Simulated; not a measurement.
# Sr3Cu6SbAs5: band edges up the ladder, part 2 of 3

Aim: the gap, band edges and levels at named points of Sr3Cu6SbAs5.

DFT PBEsol, scalar-relativistic, plane waves, PAW. Earlier steps stand in the parts before.

**4. The relaxation**

Input file input.yaml:

```yaml
crystal:
  lattice:
    - [4.211072512, -4.2110725153, 0.0]
    - [2.105536256, -2.1055362577, 5.4109598442]
    - [-4.1653470986, -8.3764196073, 0.0]
  atoms:
    - { symbol: Sr, position: [0.6743054955, -0.0152776577, 0.6666666667] }
    - { symbol: Sr, position: [0.3351490221, 0.0013553332, 0.3283466225] }
    - { symbol: Sr, position: [-0.003171022, 0.0013553332, 0.0049867108] }
    - { symbol: Cu, position: [0.7289522527, 0.508891838, 0.4845684289] }
    - { symbol: Cu, position: [0.4180030877, 0.4973271579, 0.1666666667] }
    - { symbol: Cu, position: [0.0954892426, 0.508891838, 0.8487649044] }
    - { symbol: Cu, position: [0.2775874804, 0.508891838, 0.4845684289] }
    - { symbol: Cu, position: [0.9180030877, 0.4973271579, 0.1666666667] }
    - { symbol: Cu, position: [0.5468540149, 0.508891838, 0.8487649044] }
    - { symbol: Sb, position: [0.0283467737, 0.2766397859, 0.6666666667] }
    - { symbol: As, position: [0.7146286916, 0.2449998186, 0.3257427982] }
    - { symbol: As, position: [0.3737048231, 0.2449998186, 0.0075905351] }
    - { symbol: As, position: [0.293586535, 0.7461602633, 0.6666666667] }
    - { symbol: As, position: [0.9655358939, 0.7347728184, 0.3341553938] }
    - { symbol: As, position: [0.633024621, 0.7347728184, -0.0008220605] }
basis:
  ecutwfc: 420
kpoints:
  mp_grid: { grid: [8, 8, 8] }
hamiltonian:
  xc: pbesol
scf:
  occupations: { method: gaussian, width: 0.1 }
output:
  forces: true
  stress: true
  eigenvalues: true
relax:
  adjacent_minimum: "off"
  f_tol: 0.005
  max_steps: 80
  cell: { stress_tol: 0.05 }
```

On the command line:

```bash
$ dft run input.yaml --threads 4 --pin off --max-ram 10240MiB --backend cpu --events-out ev --progress --plain --runs-dir out
```

Standard output:

```text
Warning: RAYON_NUM_THREADS=4 ignored (pool sized by the plan → 4); use --threads N
Engine: dft, x86_64-unknown-linux-gnu
Pseudopotentials: kind: paw
Pseudopotential: Sr, paw, valence charge 10, recommended cutoff 420 eV (normal), Sr.paw
Pseudopotential: Cu, paw, valence charge 19, recommended cutoff 420 eV (normal), Cu.paw
Pseudopotential: Sb, paw, valence charge 15, recommended cutoff 420 eV (normal), Sb.paw
Pseudopotential: As, paw, valence charge 15, recommended cutoff 420 eV (normal), As.paw
Functional definition: PBEsol
  exchange = pbesol_x
  correlation = pbesol_c
Crystal: 15 atoms, lattice volume = 285.776 Å³
Basis set: ecut = 420 eV, 5587 PW (Γ), exchange–correlation on 80×90×128 points (8 copies of the dense FFT grid, shifted against one another)
Bands: 141, of which v1, the nominal top of the filled ones, is band 117 counted from 1 (116 counted from 0)
Symmetry: 4 space group operations
Space group: Fmm2 (ITA 42), of the structure as read, at distance tolerance 6.6e-5 Å
k-points: 95 of 512 (time reversal used)
Non-local potential: Sr, projectors of the file, l = 0: 3, l = 1: 2, l = 2: 2
Non-local potential: Cu, projectors of the file, l = 0: 3, l = 1: 2, l = 2: 3, l = 3: 1
Non-local potential: Sb, projectors of the file, l = 0: 2, l = 1: 2, l = 2: 2, l = 3: 2
Non-local potential: As, projectors of the file, l = 0: 2, l = 1: 2, l = 2: 3, l = 3: 1
PAW form: soft (Blöchl's): semilocal exchange-correlation on the pseudo side does not see the compensation charge
PAW frozen core: Sr, regenerated for the run's functional, and the local potential with it (the file was generated under x = pbe(κ = 0.804, μ = 0.2195149727645171), c = pbe(β = 0.06672455060314922))
PAW frozen core: Cu, regenerated for the run's functional, and the local potential with it (the file was generated under x = pbe(κ = 0.804, μ = 0.2195149727645171), c = pbe(β = 0.06672455060314922))
PAW frozen core: Sb, regenerated for the run's functional, and the local potential with it (the file was generated under x = pbe(κ = 0.804, μ = 0.2195149727645171), c = pbe(β = 0.06672455060314922))
PAW frozen core: As, regenerated for the run's functional, and the local potential with it (the file was generated under x = pbe(κ = 0.804, μ = 0.2195149727645171), c = pbe(β = 0.06672455060314922))
PAW one-centre angular grid: Sr, 110 points (default); XC on 64 Gauss nodes
PAW one-centre angular grid: Cu, 590 points (default); XC on 64 Gauss nodes
PAW one-centre angular grid: Sb, 590 points (default); XC on 64 Gauss nodes
PAW one-centre angular grid: As, 590 points (default); XC on 64 Gauss nodes
Initial density: superposition of atomic densities (neutral atoms: chi_scale 0, normalization atom), corrected by the library's trained network
Initial wavefunctions: pseudopotential atomic-orbital guess
Functional: x = pbesol(κ = 0.804, μ = 0.12345679012345678), c = pbesol(β = 0.046)
SCF iter   1: F=—  HF=-80490.136717 eV  |F-HF|=—  |Δ(HF+E_count)|=         —  Δρ=9.51e-3  dr2=1.53e-1  ethr=1.77e-3  ⟨swp⟩=6.6  Hψ=53838  notcnv=0  defer=638
preconditioner: auto → Kerker (q_TF=auto, 2.639 Å⁻¹)  [metal: Δε(μ)=0.006 eV  Ē_g=9.753 eV  σ=0.100 eV  W_gap=0.03  n_scr=88 (ndim 8)  ℏωp=24.1 eV  f_vac=0.000  D(μ)=5.78/eV (n_scr^D=30)]
SCF iter   2: F=—  HF=-80490.113610 eV  |F-HF|=—  |Δ(HF+E_count)|=   2.31e-2  Δρ=1.50e-3  dr2=1.04e-2  ethr=6.52e-5  ⟨swp⟩=2.0  Hψ=20508  notcnv=0  defer=906
SCF iter   3: F=—  HF=-80490.111804 eV  |F-HF|=—  |Δ(HF+E_count)|=   1.81e-3  Δρ=1.31e-3  dr2=6.88e-3  ethr=4.46e-6  ⟨swp⟩=2.7  Hψ=20879  notcnv=0  defer=906
SCF iter   4: F=—  HF=-80490.110584 eV  |F-HF|=—  |Δ(HF+E_count)|=   1.22e-3  Δρ=3.78e-4  dr2=8.87e-4  ethr=2.94e-6  ⟨swp⟩=2.0  Hψ=16083  notcnv=0  defer=906
SCF iter   5: F=—  HF=-80490.110578 eV  |F-HF|=—  |Δ(HF+E_count)|=   5.67e-6  Δρ=1.24e-4  dr2=2.32e-4  ethr=3.79e-7  ⟨swp⟩=2.0  Hψ=20724  notcnv=0  defer=906
SCF iter   6: F=—  HF=-80490.110529 eV  |F-HF|=—  |Δ(HF+E_count)|=   4.94e-5  Δρ=6.39e-5  dr2=2.63e-5  ethr=9.93e-8  ⟨swp⟩=2.0  Hψ=20737  notcnv=0  defer=906
SCF iter   7: F=—  HF=-80490.110476 eV  |F-HF|=—  |Δ(HF+E_count)|=   5.26e-5  Δρ=3.19e-5  dr2=1.03e-5  ethr=1.12e-8  ⟨swp⟩=2.0  Hψ=20732  notcnv=0  defer=906
SCF iter   8: F=—  HF=-80490.110476 eV  |F-HF|=—  |Δ(HF+E_count)|=   2.80e-7  Δρ=3.11e-5  dr2=2.49e-6  ethr=4.40e-9  ⟨swp⟩=2.0  Hψ=21311  notcnv=0  defer=906
SCF iter   9: F=—  HF=-80490.110475 eV  |F-HF|=—  |Δ(HF+E_count)|=   4.65e-7  Δρ=1.32e-5  dr2=7.89e-7  ethr=1.06e-9  ⟨swp⟩=2.0  Hψ=22624  notcnv=0  defer=906
SCF iter  10: F=-80490.110475 eV  HF=-80490.110475 eV  |F-HF|=6.81e-8  |Δ(HF+E_count)|=   8.46e-8  Δρ=3.20e-6  dr2=9.69e-8  ethr=4.27e-11  ⟨swp⟩=10.9  Hψ=71027  notcnv=0
SCF 1 converged in 10 iterations: F = -80490.110475 eV  dr2 = 9.69e-8
relax step   1: F+E_penalty+E_count = -80490.11047503 eV  Δ(F+E_penalty+E_count) = +0.000e0 eV  max|allowed force component| = 7.057e-2 eV/Å  Δτ_max = 0.0000 Å  P = -0.076 GPa  Ω = 285.776 Å³  (10 SCF iters, dr2 threshold 1.00e-7 eV, accepted)
[... 13 lines left out ...]
relax step   2: F+E_penalty+E_count = -80490.11364270 eV  Δ(F+E_penalty+E_count) = -3.168e-3 eV  max|allowed force component| = 2.994e-2 eV/Å  Δτ_max = 0.0094 Å  P = -0.060 GPa  Ω = 285.892 Å³  energy of the carried Pulay correction = -3.074e-5 eV  (7 SCF iters, dr2 threshold 3.11e-7 eV, accepted)
[... 13 lines left out ...]
relax step   3: F+E_penalty+E_count = -80490.11481093 eV  Δ(F+E_penalty+E_count) = -1.168e-3 eV  max|allowed force component| = 2.186e-2 eV/Å  Δτ_max = 0.0120 Å  P = +0.029 GPa  Ω = 285.777 Å³  energy of the carried Pulay correction = -3.358e-7 eV  (9 SCF iters, dr2 threshold 5.60e-8 eV, accepted)
[... 12 lines left out ...]
relax step   4: F+E_penalty+E_count = -80490.11498499 eV  Δ(F+E_penalty+E_count) = -1.741e-4 eV  max|allowed force component| = 1.129e-2 eV/Å  Δτ_max = 0.0076 Å  P = +0.008 GPa  Ω = 285.829 Å³  energy of the carried Pulay correction = -1.416e-5 eV  (8 SCF iters, dr2 threshold 2.99e-8 eV, accepted)
[... 14 lines left out ...]
relax step   5: F+E_penalty+E_count = -80490.11503305 eV  Δ(F+E_penalty+E_count) = -4.806e-5 eV  max|allowed force component| = 1.577e-3 eV/Å  Δτ_max = 0.0022 Å  P = -0.004 GPa  Ω = 285.865 Å³  energy of the carried Pulay correction = -2.352e-5 eV  (8 SCF iters, dr2 threshold 7.97e-9 eV, accepted)
[... 20 lines left out ...]
relax step   6: F+E_penalty+E_count = -80490.11504122 eV  Δ(F+E_penalty+E_count) = -8.176e-6 eV  max|allowed force component| = 1.585e-3 eV/Å  Δτ_max = 0.0000 Å  P = -0.004 GPa  Ω = 285.865 Å³  stress off target by 7.11e-3 GPa  SCF on the basis re-selected at this cell (its energy is not comparable with the rows above)  (10 SCF iters)
basis re-selected at this cell: Δ(F+E_penalty+E_count) = -8.176e-6 eV, ΔP = +0.000 GPa vs the last step (what re-selecting the basis moved, of the pressure what is left beyond the Pulay correction that the steps carried, after the strain that the cell walked since its last selection, with what the two solves' SCF thresholds leave and, on support functions, any second-order correction that the steps lacked; it is no measure of the basis error at this ecutwfc). This SCF's stress stands 7.11e-3 GPa from its target on what of the cell is left free (relax.cell.stress_tol is 5.00e-2 GPa) and its largest allowed force component is 1.59e-3 eV/Å (relax.f_tol is 5.00e-3 eV/Å): within both
SCF converged after 10 iterations
Free energy (F): -80490.115041 eV
Harris-Foulkes:  -80490.115041 eV  (|F-HF|=1.46e-11)
Internal energy: -80490.086402 eV  (E = F + TS)
E sigma→0 (E₀):  -80490.100721 eV
Entropy (-TS):   -0.028640 eV (-1.909 meV/atom)
Fermi energy:    12.511596 eV
--- Per-component energies (eV) ---
  E_band       = -3983.307121
  E_kinetic    = 3270.782667
  E_local      = -45432.701577  (includes V_loc(G=0)·N_el)
  E_nonlocal   = 2.780496
  E_hartree    = 21023.766969
  E_xc         = -1584.639576
  E_vxc        = -1676.166272  (∫ρ·V_xc dr)
  E_paw        = -31175.542920  (= ΣΔE_a)
  E_vpaw       = -2195.537897  (= ΣTr[D̂ρ^β])
  E_aug_tail   = 0.001525  (compensation charges beyond the density's cutoff)
  E_ewald      = -26601.338240
  E_core_change = 6.804256  (= ΣΔE_core)
  E_smearing   = -0.028640  (= −TS)
  E_closure    = 0.000000  (closes the sum)
  Σ components = -80490.115041   (vs F -80490.115041, Δ=0.00e0)
--- Forces (eV/Å), atoms counted from 1 ---
  atom   1  Sr    -0.00000000     0.00000000    -0.00010754
  atom   2  Sr    -0.00043885    -0.00043885     0.00025917
  atom   3  Sr     0.00043885     0.00043885     0.00025917
  atom   4  Cu    -0.00152739     0.00017491    -0.00089068
  atom   5  Cu    -0.00000000    -0.00000000     0.00122675
  atom   6  Cu     0.00152739    -0.00017491    -0.00089068
  atom   7  Cu     0.00017491    -0.00152739    -0.00089068
  atom   8  Cu    -0.00000000    -0.00000000     0.00122675
  atom   9  Cu    -0.00017491     0.00152739    -0.00089068
  atom  10  Sb    -0.00000000    -0.00000000     0.00138178
  atom  11  As    -0.00061437    -0.00061437    -0.00158518
  atom  12  As     0.00061437     0.00061437    -0.00158518
  atom  13  As     0.00000000    -0.00000000     0.00092242
  atom  14  As     0.00147494     0.00147494     0.00078232
  atom  15  As    -0.00147494    -0.00147494     0.00078232
  max |Σ_I F_I| component: 4.45e-8 eV/Å
--- Stress (GPa, compression-positive) ---
       -0.003810      -0.003299      -0.000000
       -0.003299      -0.003810      -0.000000
       -0.000000      -0.000000      -0.003534
  P = ⅓ Tr σ = -0.0037 GPa (-0.037 kbar)
--- Band table (eV; the first three rows and the last of 95) ---
  k-point 0: bands = ["-100.2283", "-100.2282", "-100.2271", "-100.2270", "-100.1749", "-100.1745", "-57.7913", "-57.7909", "-57.7840", "-57.7831", "-57.7613", "-57.7608", "-57.7503", "-57.7494", "-57.7395", "-57.7392", "-57.7373", "-57.7367", "-57.7156", "-57.7108", "-57.7104", "-57.7101", "-57.6993", "-57.6945", "-23.2651", "-23.2536", "-23.2437", "-23.2265", "-23.2262", "-23.2091", "-23.2089", "-23.2051", "-23.2044", "-23.1811", "-23.1771", "-23.1604", "-23.1600", "-23.1509", "-23.1506", "-23.1502", "-23.1500", "-23.1402", "-23.1397", "-23.1351", "-23.1345", "-23.0831", "-23.0823", "-23.0803", "-23.0786", "-22.7799", "-22.6986", "-22.6871", "-16.4150", "-16.4020", "-16.3990", "-16.3183", "-16.3064", "-4.9493", "-4.9338", "-4.9240", "-4.8855", "-4.8766", "-4.8127", "-4.7871", "-4.7828", "-4.7698", "-0.2664", "0.5883", "0.8291", "1.9773", "2.0514", "3.0819", "6.2643", "6.4064", "6.5667", "6.9883", "7.2060", "7.9383", "7.9863", "8.1505", "8.1565", "8.3451", "8.5583", "8.5976", "8.6169", "8.6445", "8.8330", "8.8664", "8.9238", "8.9632", "8.9747", "9.1199", "9.2137", "9.2186", "9.2280", "9.3231", "9.3650", "9.3964", "9.4191", "9.4485", "9.4614", "9.4946", "9.5293", "9.6268", "9.6352", "9.6824", "9.9912", "10.2056", "10.2658", "10.2855", "10.2962", "10.4187", "10.6215", "10.6376", "10.9351", "12.4819", "12.5120", "12.9055", "13.3551", "13.4058", "14.2901", "14.4556", "14.7202", "14.8174", "15.0288", "15.2733", "15.5345", "16.4727", "16.5010", "16.7093", "17.0842", "17.2313", "17.3726", "17.5348", "17.6431", "17.6993", "17.8423", "17.8543", "18.3213", "18.3343", "19.3292"]
[... 3 lines left out ...]
--- Relaxed structure (5 steps of the walk, 5 accepted, 1 SCFs on fresh bases) ---
  F+E_penalty+E_count = -80490.11504122 eV   max|allowed force component| = 1.585e-3 eV/Å   (the final SCF, on the basis selected at the relaxed cell)
  cell:  # Å, volume = 285.8645 Å³
    - [4.193768340036037, -4.193768343334458, -1.9376078595921657e-11]
    - [2.0968841700180185, -2.0968841716923388, 5.434780103220607]
    - [-4.174218184787084, -8.367986521540075, -3.8662007033578835e-11]
  atoms:
    - { symbol: Sr, position: [0.6745859004115604, -0.015838467489787747, 0.6666666666666665] }
    - { symbol: Sr, position: [0.33524799439110753, 0.0012386371045688483, 0.32826537411321577] }
    - { symbol: Sr, position: [-0.003153298162343174, 0.001238637104568848, 0.005067959220117377] }
    - { symbol: Cu, position: [0.7296106164628664, 0.5069797973900176, 0.4854019740767708] }
    - { symbol: Cu, position: [0.41599336032936696, 0.5013466126745992, 0.16666666666666674] }
    - { symbol: Cu, position: [0.09674291948044889, 0.5069797973900176, 0.847931359256562] }
    - { symbol: Cu, position: [0.2780076120703447, 0.5069797973900176, 0.4854019740767711] }
    - { symbol: Cu, position: [0.9159933603293671, 0.5013466126745991, 0.16666666666666646] }
    - { symbol: Cu, position: [0.5483459238729707, 0.5069797973900178, 0.847931359256562] }
    - { symbol: Sb, position: [0.029891081601053193, 0.2735511701312268, 0.6666666666666665] }
    - { symbol: As, position: [0.7137233803510385, 0.24795241514491703, 0.3246008241530055] }
    - { symbol: As, position: [0.37165753783737765, 0.24795241514491695, 0.008732509180327728] }
    - { symbol: As, position: [0.2946498768594574, 0.7440335796144179, 0.6666666666666663] }
    - { symbol: As, position: [0.9655649709112453, 0.7346295990179508, 0.33424045915955897] }
    - { symbol: As, position: [0.6331387634041373, 0.7346295990179508, -0.0009071258262256239] }
```

It took 13 min on 4 threads of Intel Xeon Platinum 8259CL at 2.50GHz (Skylake/Cascade Lake), shared host; peak memory 3.1 GiB.

Step by step:

| step | E - E(step 1) (eV/cell) | largest force component (eV/Å) | pressure (GPa) | volume (Å³) |
| --- | --- | --- | --- | --- |
| 1 | 0.0000 | 0.0706 | -0.08 | 285.78 |
| 2 | -0.0032 | 0.0299 | -0.06 | 285.89 |
| 3 | -0.0043 | 0.0219 | 0.03 | 285.78 |
| 4 | -0.0045 | 0.0113 | 0.01 | 285.83 |
| 5 | -0.0046 | 0.0016 | 0.00 | 285.86 |
| 6 | -0.0046 | 0.0016 | 0.00 | 285.86 |

Step 1 is the start. Step 6 repeats the geometry before it on a plane-wave basis chosen anew for that cell, so its energy need not be comparable with the rows above.

|  | before | after | change |
| --- | --- | --- | --- |
| a (Å) | 5.955 | 5.931 | -0.4 % |
| b (Å) | 6.176 | 6.191 | +0.2 % |
| c (Å) | 9.355 | 9.351 | 0.0 % |
| α (°) | 81.17 | 81.26 | +0.1 % |
| β (°) | 71.44 | 71.51 | +0.1 % |
| γ (°) | 61.18 | 61.38 | +0.3 % |
| volume (Å³/atom) | 19.05 | 19.06 | 0.0 % |
| shortest distance (Å) | 2.414 | 2.410 | -0.2 % |
| space group (0.01 Å) | Fmm2 | Fmm2 | same |

Forces and stress were held to the start's 4 operations: a distortion of lower symmetry was not tested.

(Part 2 of 3 ends here.)
